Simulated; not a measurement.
# Al2InAs3: further runs on a relaxed guess

Aim: for this structure of Al2InAs3, compute bands, density of states and charges, tighten the relaxation, test it by its phonons and get its elastic tensor.

Method: DFT PBE, scalar-relativistic, plane waves, PAW.

### 1 The system as given

Symmetry: I-4m2, No. 119, tetragonal system. The conventional cell has a = 4.150 Å, b = 4.150 Å, c = 17.661 Å, α = 90.00°, β = 90.00°, γ = 90.00°. Around Al (site symmetry 2mm) lie 4 As at 2.49 to 2.50 Å. In (site symmetry -4m2) is surrounded by 4 As at 2.64 Å. As (site symmetry 2mm) is surrounded by 2 Al at 2.49 Å and 2 In at 2.64 Å. Around As (site symmetry -4m2) lie 4 Al at 2.50 Å.

Structure file:

```
Al In As
1.0
    -2.07507    2.07507    8.83075
     2.07507   -2.07507    8.83075
     2.07507    2.07507   -8.83075
Al In As
2 1 3
Cartesian
  0.0000 0.0000 14.6473
  0.0000 0.0000 3.0142
  0.0000 0.0000 8.8307
  2.0751 0.0000 7.1936
  2.0751 0.0000 1.6371
  0.0000 2.0751 4.4154
```

It is the end of an earlier relaxation with the same method, from a generated guess; it is a trial structure. At a tolerance of 0.02 Å it has space group I-4m2 (No. 119); it has 25.35 Å³/atom, an uncorrected energy of -0.39 eV/atom over the elements.

### 2 Static run: bands, density of states and charges

Input file input.yaml:

```yaml
crystal:
  lattice:
    - [-2.0750727, 2.0750727, 8.8307467]
    - [2.0750727, -2.0750727, 8.8307467]
    - [2.0750727, 2.0750727, -8.8307467]
  atoms:
    - { symbol: Al, position: [0.829335, 0.829335, 0.0] }
    - { symbol: Al, position: [0.170665, 0.170665, 0.0] }
    - { symbol: In, position: [0.5, 0.5, 0.0] }
    - { symbol: As, position: [0.407304, 0.907304, 0.5] }
    - { symbol: As, position: [0.092696, 0.592696, 0.5] }
    - { symbol: As, position: [0.75, 0.25, 0.5] }
basis:
  ecutwfc: 420
kpoints:
  mp_grid: { grid: [10, 10, 10] }
  band_path:
    path:
      - [[0.0, 0.0, 0.0], [0.0, 0.0, 0.5], [0.25, 0.25, 0.25], [0.0, 0.5, 0.0], [0.0, 0.0, 0.0], [0.5, 0.5, -0.5], [0.26380422, 0.73619578, -0.26380422]]
      - [[-0.26380422, 0.26380422, 0.26380422], [0.0, 0.0, 0.0]]
      - [[0.0, 0.0, 0.5], [-0.02760843, 0.02760843, 0.5]]
      - [[0.5, 0.5, -0.02760843], [0.5, 0.5, -0.5]]
    npoints: 14
hamiltonian:
  xc: pbe
scf:
  occupations: { method: gaussian, width: 0.02 }
  n_extra_bands: 15
output:
  forces: true
  stress: true
  eigenvalues: true
  populations: true
  dos: { projected: true, de: 0.02, nscf_kmesh: { grid: [15, 15, 15] } }
  bader: true
  write_density: true
  write_potential: true
  elf: true
  volumetric_format: npy
```

Launch:

```
$ dft run input.yaml --threads 4 --pin off --max-ram 8192MiB --backend cpu --events-out ev --progress --plain --runs-dir out
```

The log of the run:

```text
Warning: RAYON_NUM_THREADS=4 ignored (pool sized by the plan → 4); use --threads N
basis.fft_grid_basis auto: the FFT boxes are laid along the combinations [[1, -1, 0], [0, 1, 0], [1, 0, 1]] of the cell's own vectors, 5.869, 9.306 and 4.150 Å long. The dense box has 40×64×30 points. Along the cell's own vectors, as sized, it would have 64×64×64, 3.41 times as many. Of the 8 symmetry operations that the crystal satisfies within crystal.symmetry.tolerance (time reversal apart; of a slab, those that keep its plane) the dense box along the cell's own vectors carries 8, and the one as laid loses 7 of those. basis.fft_grid_basis: typed keeps the cell's own vectors: state it where this run's energies or levels are differenced outside the engine with another run's, or held beside a run that keeps those vectors. Those combinations have planes normal to reciprocal vector 3, as the cell's own vectors have. Each planar average written beside output.write_density, output.write_potential has a row for each plane of the box: 30. The volumetric files lie along those combinations, not along the cell's own vectors: a cube or XSF file states them, and fields.json those of NumPy files.
scf.n_extra_bands = 15 over 32 filled bands (N_el = 64.0): the run solves 47 bands
Engine: dft, aarch64-unknown-linux-gnu
Pseudopotentials: kind: paw
Pseudopotential: Al, paw, valence charge 3, recommended cutoff 420 eV (normal), Al.paw
Pseudopotential: In, paw, valence charge 13, recommended cutoff 420 eV (normal), In.paw
Pseudopotential: As, paw, valence charge 15, recommended cutoff 420 eV (normal), As.paw
Functional definition: PBE
  parameter kappa = 0.804
  parameter beta = 0.06672455060314922
  exchange = pbe_x(kappa = kappa, mu = beta*pi^2/3)
  correlation = pbe_c(beta = beta)
Crystal: 6 atoms, lattice volume = 152.098 Å³
Basis set: ecut = 420 eV, 2985 PW (Γ), FFT grids on a1−a2, a2, a1+a3, exchange–correlation on 80×128×60 points (8 copies of the dense FFT grid, shifted against one another)
Bands: 47, of which v1, the nominal top of the filled ones, is band 32 counted from 1 (31 counted from 0)
Symmetry: 8 space group operations
Space group: I-4m2 (ITA 119), of the structure as read, at distance tolerance 5.3e-5 Å
k-points: 102 of 1000 (time reversal used)
Non-local potential: Al, projectors of the file, l = 0: 2, l = 1: 2, l = 2: 1
Non-local potential: In, projectors of the file, l = 0: 2, l = 1: 2, l = 2: 2, l = 3: 2
Non-local potential: As, projectors of the file, l = 0: 2, l = 1: 2, l = 2: 3, l = 3: 1
PAW form: soft (Blöchl's): semilocal exchange-correlation on the pseudo side does not see the compensation charge
PAW one-centre angular grid: Al, 110 points (default); XC on 64 Gauss nodes
PAW one-centre angular grid: In, 590 points (default); XC on 64 Gauss nodes
PAW one-centre angular grid: As, 590 points (default); XC on 64 Gauss nodes
Initial density: superposition of atomic densities (neutral atoms: chi_scale 0, normalization atom), corrected by the library's trained network
Initial wavefunctions: pseudopotential atomic-orbital guess
Functional: x = pbe(κ = 0.804, μ = 0.2195149727645171), c = pbe(β = 0.06672455060314922)
SCF iter   1: F=—  HF=-21243.613641 eV  |F-HF|=—  |Δ(HF+E_count)|=         —  Δρ=2.00e-3  dr2=1.19e-2  ethr=1.77e-3  ⟨swp⟩=6.3  Hψ=20444  notcnv=0  defer=257
preconditioner: auto → Resta (q_TF=auto, 2.362 Å⁻¹)  ε∞=2.8  [insulator: Δε(μ)=0.829 eV  Ē_g=13.016 eV  σ=0.020 eV  W_gap=1.00  n_scr=42 (ndim 8)  ℏωp=17.6 eV  f_vac=0.035  D(μ)=0.00/eV (n_scr^D=0)  ε∞_Penn≈2.8]
SCF iter   2: F=—  HF=-21243.609396 eV  |F-HF|=—  |Δ(HF+E_count)|=   4.25e-3  Δρ=9.65e-4  dr2=2.42e-3  ethr=1.86e-5  ⟨swp⟩=2.0  Hψ=8010  notcnv=0  defer=864
SCF iter   3: F=—  HF=-21243.609105 eV  |F-HF|=—  |Δ(HF+E_count)|=   2.91e-4  Δρ=3.50e-4  dr2=3.54e-4  ethr=3.79e-6  ⟨swp⟩=2.0  Hψ=6312  notcnv=0  defer=864
SCF iter   4: F=—  HF=-21243.609099 eV  |F-HF|=—  |Δ(HF+E_count)|=   6.34e-6  Δρ=1.40e-4  dr2=4.45e-5  ethr=5.53e-7  ⟨swp⟩=2.9  Hψ=7208  notcnv=0  defer=864
SCF iter   5: F=—  HF=-21243.609130 eV  |F-HF|=—  |Δ(HF+E_count)|=   3.16e-5  Δρ=4.28e-5  dr2=4.38e-6  ethr=6.95e-8  ⟨swp⟩=2.0  Hψ=5664  notcnv=0  defer=864
SCF iter   6: F=—  HF=-21243.609135 eV  |F-HF|=—  |Δ(HF+E_count)|=   5.23e-6  Δρ=1.55e-5  dr2=4.72e-7  ethr=6.85e-9  ⟨swp⟩=2.0  Hψ=7194  notcnv=0  defer=864
SCF iter   7: F=-21243.609136 eV  HF=-21243.609136 eV  |F-HF|=3.19e-8  |Δ(HF+E_count)|=   6.48e-7  Δρ=4.90e-6  dr2=3.86e-8  ethr=1.56e-10  ⟨swp⟩=14.9  Hψ=36370  notcnv=0
SCF 1 converged in 7 iterations: F = -21243.609136 eV  dr2 = 3.86e-8
  Residual-converged pass: ⟨swp⟩=1.0  Hψ=5202  notcnv=0  max |occ|·‖R‖ = 7.1e-9 eV (tolerance 1.0e-8 eV)  dr2=3.86e-8  dr2_onsite=5.69e-8  max |Δocc| = 2.4e-201
NSCF: frozen V_eff on 130 k-points
NSCF: frozen V_eff on 288 k-points
SCF converged after 7 iterations
Free energy (F): -21243.609136 eV
Harris-Foulkes:  -21243.609136 eV  (|F-HF|=3.19e-8)
Internal energy: -21243.609136 eV  (E = F + TS)
E sigma→0 (E₀):  -21243.609136 eV
Fermi energy:    6.931202 eV
--- Per-component energies (eV) ---
  E_band       = -874.969258
  E_kinetic    = 596.902893
  E_local      = -7823.116571  (includes V_loc(G=0)·N_el)
  E_nonlocal   = -1623.513667
  E_hartree    = 3992.712205
  E_xc         = -531.097469
  E_vxc        = -393.352805  (∫ρ·V_xc dr)
  E_paw        = -10596.815710  (= ΣΔE_a)
  E_vpaw       = 382.685172  (= ΣTr[D̂ρ^β])
  E_aug_tail   = 0.000048  (compensation charges beyond the density's cutoff)
  E_ewald      = -5258.680864
  E_smearing   = -0.000000  (= −TS)
  E_closure    = 0.000000  (closes the sum)
  Σ components = -21243.609136   (vs F -21243.609136, Δ=0.00e0)
--- Forces (eV/Å), atoms counted from 1 ---
  atom   1  Al     0.00000000     0.00000000    -0.00226619
  atom   2  Al    -0.00000000     0.00000000     0.00226619
  atom   3  In    -0.00000000     0.00000000     0.00000000
  atom   4  As     0.00000000    -0.00000000    -0.00144301
  atom   5  As     0.00000000     0.00000000     0.00144301
  atom   6  As     0.00000000     0.00000000    -0.00000000
  max |Σ_I F_I| component: 1.47e-17 eV/Å
--- Stress (GPa, compression-positive) ---
       -0.005756       0.000000      -0.000000
        0.000000      -0.005756       0.000000
       -0.000000       0.000000      -0.005962
  P = ⅓ Tr σ = -0.0058 GPa (-0.058 kbar)
--- Band table (eV; the first three rows and the last of 102) ---
  k-point 0: bands = ["-28.1532", "-28.1532", "-28.1490", "-28.1488", "-28.1368", "-28.1368", "-28.1317", "-28.1316", "-28.1307", "-28.1307", "-28.0883", "-28.0829", "-28.0829", "-28.0788", "-28.0744", "-7.7129", "-7.5746", "-7.5746", "-7.5135", "-7.5031", "-5.1735", "-3.9767", "-3.9543", "1.8106", "2.3484", "4.4546", "4.4546", "4.8774", "4.8774", "6.3203", "6.5115", "6.5115", "7.3506", "8.1970", "8.6089", "9.1790", "9.6254", "10.5791", "10.5791", "10.6197", "13.9697", "14.0252", "14.0252", "14.3229", "14.3229", "14.6357", "15.1761"]
  k-point 1: bands = ["-28.1532", "-28.1532", "-28.1489", "-28.1487", "-28.1368", "-28.1368", "-28.1317", "-28.1316", "-28.1306", "-28.1306", "-28.0882", "-28.0829", "-28.0829", "-28.0788", "-28.0743", "-7.7049", "-7.5860", "-7.5775", "-7.5106", "-7.5066", "-5.0481", "-3.9018", "-3.8942", "1.6951", "2.1958", "4.1996", "4.2494", "4.7214", "4.7485", "5.3857", "6.0645", "6.2061", "8.5452", "8.8127", "9.2586", "9.6168", "10.0174", "10.1746", "11.0600", "11.2055", "12.5299", "12.5421", "13.8584", "14.1777", "14.3426", "14.9727", "15.3900"]
  k-point 2: bands = ["-28.1533", "-28.1532", "-28.1487", "-28.1486", "-28.1370", "-28.1368", "-28.1318", "-28.1317", "-28.1304", "-28.1304", "-28.0878", "-28.0830", "-28.0830", "-28.0789", "-28.0742", "-7.6878", "-7.6140", "-7.5792", "-7.5161", "-7.5031", "-4.6910", "-3.7394", "-3.7068", "1.4705", "1.8373", "3.5964", "3.6231", "3.8072", "4.7988", "5.0563", "5.4537", "5.5958", "9.2592", "9.4359", "10.2064", "10.3534", "10.5786", "10.8336", "11.1400", "11.7803", "12.2175", "12.4653", "13.0125", "13.8977", "13.9555", "14.9425", "15.1382"]
  k-point 101: bands = ["-28.1532", "-28.1532", "-28.1490", "-28.1488", "-28.1368", "-28.1368", "-28.1317", "-28.1316", "-28.1307", "-28.1307", "-28.0883", "-28.0829", "-28.0829", "-28.0788", "-28.0744", "-7.7134", "-7.5746", "-7.5746", "-7.5133", "-7.5031", "-4.8843", "-4.7775", "-3.3459", "1.0102", "4.0413", "4.2496", "4.2496", "4.4236", "5.4832", "5.4832", "5.9635", "5.9635", "7.9870", "8.5998", "9.3013", "9.5399", "9.5763", "9.7984", "11.7308", "11.7308", "11.9061", "11.9061", "13.2783", "13.7090", "15.2566", "15.9940", "15.9940"]
--- Löwdin populations: 6 sites ---
  site symbol       q [e]
     0     Al      2.6125
     1     Al      2.6125
     2     In     12.7065
     3     As     15.2970
     4     As     15.2970
     5     As     15.3344
  spilling = 0.002188 (of n_electrons = 64.000000)
--- Bader charges: 6 sites ---
  site symbol  charge [e]  shift [e]
     0     Al      1.9239     0.0013
     1     Al      1.9239     0.0013
     2     In      0.7462     0.0020
     3     As     -1.3426     0.0004
     4     As     -1.3426     0.0004
     5     As     -1.9088     0.0013
  estimated error of the sums over rays = 3.4e-4 e
```

Run time: 84 s. Hardware: 4 threads of Arm Neoverse V2, shared host; peak memory 1.4 GiB.

Per atom:

| atom | Löwdin electrons | Bader charge (e) | Bader volume (Å³) |
| --- | --- | --- | --- |
| Al1 | 2.61 | +1.92 | 8.9 |
| Al2 | 2.61 | +1.92 | 8.9 |
| In3 | 12.71 | +0.75 | 23.9 |
| As4 | 15.30 | -1.34 | 35.6 |
| As5 | 15.30 | -1.34 | 35.6 |
| As6 | 15.33 | -1.91 | 39.2 |

bands.tsv at the labelled points (eV, zero at the valence-band top; the bands nearest the gap):

```
point  band 29  band 30  band 31  band 32  band 33  band 34  band 35  band 36
    Γ    -1.63    -0.19     0.00     0.00     0.84     1.69     2.10     2.67
    X    -2.62    -2.60    -2.15    -2.15     1.49     2.01     3.05     3.16
    P    -2.53    -2.37    -2.28    -2.25     1.91     2.00     2.19     2.99
    N    -1.20    -1.18    -0.90    -0.47     1.48     2.61     2.82     4.21
    Γ    -1.63    -0.19     0.00     0.00     0.84     1.69     2.10     2.67
    M    -1.03    -1.03    -0.55    -0.55     1.48     2.09     2.79     3.03
    S    -1.27    -1.21    -1.13    -0.46     1.75     2.00     2.89     4.25
   S0    -1.27    -1.21    -1.13    -0.46     1.75     2.00     2.89     4.25
    Γ    -1.63    -0.19     0.00     0.00     0.84     1.69     2.10     2.67
    X    -2.62    -2.60    -2.15    -2.15     1.49     2.01     3.05     3.16
    R    -2.59    -2.54    -2.18    -2.17     1.54     2.06     3.07     3.17
    G    -2.59    -2.54    -2.18    -2.17     1.54     2.06     3.07     3.17
    M    -1.03    -1.03    -0.55    -0.55     1.48     2.09     2.79     3.03
```

Highest filled and lowest empty level along the path:

```
distance (1/Å)  highest filled (eV)  lowest empty (eV)
          0.00                 0.00               0.84
          0.31                -0.55               2.57
          0.61                -1.36               2.17
          0.92                -2.03               1.57
          1.10                -2.15               1.50
          1.15                -2.18               1.58
          1.20                -2.23               1.73
          1.25                -2.25               1.91
          1.46                -1.89               1.80
          1.68                -1.33               2.28
          1.90                -0.69               1.76
          2.12                -0.45               1.67
          2.34                -0.25               2.26
          2.56                -0.07               1.87
          2.78                 0.00               0.84
          2.88                -0.08               1.24
          2.99                -0.28               1.52
          3.09                -0.50               1.48
          3.24                -0.54               1.61
          3.45                -0.47               1.94
          3.65                -0.41               1.51
          3.85                -0.46               1.75
          4.03                -0.44               2.27
          4.25                -0.19               2.33
          4.48                -0.03               1.65
          4.65                -2.15               1.49
          4.67                -2.15               1.49
          4.69                -2.15               1.51
          4.70                -2.16               1.53
          4.78                -2.23               1.75
          5.07                -1.28               3.26
          5.36                -0.27               2.56
          5.65                -0.52               1.56
```

States per cell in windows of 1 eV, from dos.tsv and pdos.tsv (zero at the valence-band top):

```csv
from,to,total,Al 3s,Al 3p,In 5s,In 5p,As 4s,As 4p
-5,-4,1.94,0.44,0.12,0.16,0.05,0.15,1.00
-4,-3,1.60,0.13,0.28,0.06,0.11,0.09,0.92
-3,-2,4.30,0.12,0.96,0.07,0.36,0.08,2.68
-2,-1,5.09,0.07,0.87,0.04,0.46,0.05,3.56
-1,0,2.08,0.01,0.15,0.01,0.22,0.01,1.65
0,1,0.00,0.00,0.00,0.00,0.00,0.00,0.00
1,2,0.66,0.08,0.19,0.07,0.07,0.11,0.09
2,3,4.25,0.54,1.05,0.44,0.45,0.48,0.90
3,4,3.04,0.44,0.74,0.12,0.39,0.22,0.71
4,5,4.73,0.29,1.56,0.07,0.91,0.16,0.93
5,6,4.75,0.21,1.43,0.07,0.76,0.12,0.98
```

A further 49 or so states lie below the table's range.

The maps below are laid out on this run's own conventional cell (a, b, c = 4.150, 4.150, 17.661 Å).

Density in a lattice plane of the grid's cell (edges 4.15 and 17.66 Å, at 0.000 of the third edge), which holds Al and In and As.

Ten even steps from '0' (0.01 e/Å³) to '9' (31.35 e/Å³):
```
000000
000000
000000
000000
000900
000000
000000
000000
000000
400000
000000
000900
000000
000000
000000
000000
000000
000900
000000
000000
```
Columns run along the first of these edges and rows up along the second, over one cell in 6 and 20 even steps from the bottom left corner. Atoms in the plane (fractional): Al at (0.00, 0.83), Al at (0.00, 0.17), In at (0.00, 0.50), As at (0.50, 0.41), As at (0.50, 0.09), As at (0.50, 0.75).

ELF in the same plane.

Ten even steps from '0' (0.00) to '9' (0.87):
```
000000
420002
024342
099799
386268
026762
001310
110001
221012
023432
238683
166266
026762
000100
310001
022122
089798
486268
036663
002420
```
Columns run along the first of these edges and rows up along the second, over one cell in 6 and 20 even steps from the bottom left corner. Atoms in the plane (fractional): Al at (0.00, 0.83), Al at (0.00, 0.17), In at (0.00, 0.50), As at (0.50, 0.41), As at (0.50, 0.09), As at (0.50, 0.75).

Both are smooth fields of the valence electrons: close to the nuclei they are not physical.

The highest ELF values outside the cores: 0.92 on the Al–As line, 1.1 Å from Al; 0.74 on the As–In line, 1.0 Å from As.

### 3 Variant: basis.precision f64, eigensolver.kind davidson, preconditioner kerker

Input file input.yaml:

```yaml
crystal:
  lattice:
    - [-2.0750727, 2.0750727, 8.8307467]
    - [2.0750727, -2.0750727, 8.8307467]
    - [2.0750727, 2.0750727, -8.8307467]
  atoms:
    - { symbol: Al, position: [0.829335, 0.829335, 0.0] }
    - { symbol: Al, position: [0.170665, 0.170665, 0.0] }
    - { symbol: In, position: [0.5, 0.5, 0.0] }
    - { symbol: As, position: [0.407304, 0.907304, 0.5] }
    - { symbol: As, position: [0.092696, 0.592696, 0.5] }
    - { symbol: As, position: [0.75, 0.25, 0.5] }
basis:
  ecutwfc: 420
  precision: f64
kpoints:
  mp_grid: { grid: [10, 10, 10] }
hamiltonian:
  xc: pbe
scf:
  occupations: { method: gaussian, width: 0.02 }
  eigensolver: { kind: davidson }
  mixing: { preconditioner: kerker }
output:
  forces: true
  eigenvalues: true
  stress: true
```

Launch:

```
$ dft run input.yaml --threads 4 --pin off --max-ram 8192MiB --backend cpu --events-out ev --progress --plain --runs-dir out
```

The log of the run, cut to the lines that bear on the results:

```text
Warning: RAYON_NUM_THREADS=4 ignored (pool sized by the plan → 4); use --threads N
[...]
[... 5 set-up lines as earlier in the session ...]
[...]
Crystal: 6 atoms, lattice volume = 152.098 Å³
[...]
  atom   3  In    -0.00000000     0.00000000    -0.00000000
  atom   4  As     0.00000000     0.00000000    -0.00146738
  atom   5  As     0.00000000     0.00000000     0.00146738
  atom   6  As     0.00000000     0.00000000    -0.00000000
[...]
--- Stress (GPa, compression-positive) ---
       -0.005558       0.000000      -0.000000
        0.000000      -0.005558       0.000000
       -0.000000       0.000000      -0.005763
  P = ⅓ Tr σ = -0.0056 GPa (-0.056 kbar)
--- Band table (eV; the first three rows and the last of 102) ---
[...]
```

Run time: 24 s. Hardware: 4 threads of Arm Neoverse V2, shared host; peak memory 0.63 GiB.

| run | ending | energy change | pressure (GPa) | gap (eV) | force (eV/Å) | cycles | time |
| --- | --- | --- | --- | --- | --- | --- | --- |
| step 2 | converged | 0 | 0.0 | 0.84 | 0.00 | 7 | 84 s |
| variant | converged | 0.0 meV/atom | 0.0 | 0.84 | 0.00 | 8 | 24 s |

With the changed arithmetic precision, solver and mixing the energy agrees within 0.5 meV/atom.

[end of part 1 of 3]
